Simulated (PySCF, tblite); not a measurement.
**C₆H₉FGeSe: geometry, infrared bands and NMR shifts**

Aim: predict the infrared bands and NMR shifts of C₆H₉FGeSe (`CC#C[C@]1(F)C[CH2][GeH2][Se]1`).

The runs use tblite 0.8.0 and PySCF 2.14.0, with density-fitted response routines of our own; the level of theory stands in each step. All values are computed, except where a source is named. Atoms count from 0, in the outputs and in this text.

### 1 The molecule as given

18 atoms, charge 0, multiplicity 1; geometry from: force field or distance geometry start.

Bonds of the start (Å): C0–C1 1.47, C1–C2 1.19, C2–C3 1.47, C3–F4 1.40, C3–C5 1.54, C5–C6 1.52, C6–Ge7 1.94, Ge7–Se8 2.33, Se8–C3 1.96, C0–H9 1.10, C0–H10 1.11, C0–H11 1.10, C5–H12 1.11, C5–H13 1.12, C6–H14 1.11, C6–H15 1.12, Ge7–H16 1.55, Ge7–H17 1.56.

### 2 Optimising the geometry with GFN2-xTB

What the job is given:

```
{"job": {"kind": "relax", "xc": "GFN2-xTB", "basis": "xTB"}, "charge": 0, "multiplicity": 1}
C      3.979100     0.201300    -0.030500
C      2.531400     0.004500     0.163000
C      1.363200    -0.171400     0.342600
C     -0.085400    -0.364200     0.532600
F     -0.281300    -1.636000     1.081000
C     -0.832300    -0.255500    -0.806600
C     -2.336000    -0.405200    -0.623200
Ge    -2.841900     0.715900     0.872300
Se    -0.727100     0.959300     1.821700
H      4.162100     0.415200    -1.096500
H      4.309400     1.059900     0.584000
H      4.516900    -0.713800     0.274400
H     -0.624600     0.740500    -1.249800
H     -0.462800    -1.037900    -1.510300
H     -2.880500    -0.087800    -1.535800
H     -2.590300    -1.463000    -0.370900
H     -3.384700     2.081000     0.376300
H     -3.823900    -0.036300     1.817500
```

The run is started by

```sh
OMP_NUM_THREADS=1 python probes_run.py task.json out
```

This one command runs all jobs of the session in turn.

**Question.** This job is followed by: GFN2-xTB harmonic vibrations, gas phase; GIAO PBE0/pcSseg-1 NMR shielding, non-relativistic, gas phase. What will the session give for the following? strongest single infrared mode (GFN2-xTB); zero-point energy (GFN2-xTB); ¹³C shifts against TMS (PBE0/pcSseg-1); ¹H shifts against TMS (PBE0/pcSseg-1, means over atoms taken as alike); ¹⁹F shifts against CFCl3 (PBE0/pcSseg-1); ⁷³Ge shifts against GeMe4 (PBE0/pcSseg-1); ⁷⁷Se shifts against Me2Se (PBE0/pcSseg-1); surface potential, least and greatest.

The runs gave:

| quantity | value |
| --- | --- |
| strongest single infrared mode (GFN2-xTB) | 1938 cm⁻¹, 490 km/mol |
| zero-point energy (GFN2-xTB) | 77.9 kcal/mol |
| ¹³C shifts against TMS (PBE0/pcSseg-1) | 115.3, 99.6, 82.1, 48.4, 15.6, 5.1 ppm |
| ¹H shifts against TMS (PBE0/pcSseg-1, means over atoms taken as alike) | 5.25, 5.15, 2.70, 2.17, 1.95, 1.81, 1.68 ppm |
| ¹⁹F shifts against CFCl3 (PBE0/pcSseg-1) | -122.9 ppm |
| ⁷³Ge shifts against GeMe4 (PBE0/pcSseg-1) | -58 ppm |
| ⁷⁷Se shifts against Me2Se (PBE0/pcSseg-1) | 214 ppm |
| surface potential, least and greatest | -1.18 V and 1.05 V |

In words: Over 90 steps the energy fell by 0.220 eV; of the close pairs, C3–Se8 changed most, 1.956 to 2.031 Å. The lowest mode is slightly imaginary (11i cm⁻¹), a soft motion within the noise of the Hessian, so the minimum is not strictly shown. The strongest single mode, at 1938 cm⁻¹, moves mainly H16 and H17. GFN2-xTB is a fitted tight-binding method: band positions and strengths are rough. Its intensities can rank the bands wrongly. At PBE0/pcSseg-1: The widest tensor belongs to Se8: span 2092 ppm, with a paramagnetic part of -1456 ppm. At PBE0/pcSseg-1, counted by nearest atom on the grid, the HOMO lies on Se8 81 %, the LUMO on Se8 39 %; C3 22 %. Spin-orbit coupling is left out, which matters for shieldings and couplings at and beside the heavy atoms.

Wall-clock with 18 atoms in the input: PBE0/pcSseg-1 NMR shielding in PySCF, 53 s, on one thread of Intel Xeon 6975P-C. The hosts were shared with other jobs, which can slow a run.
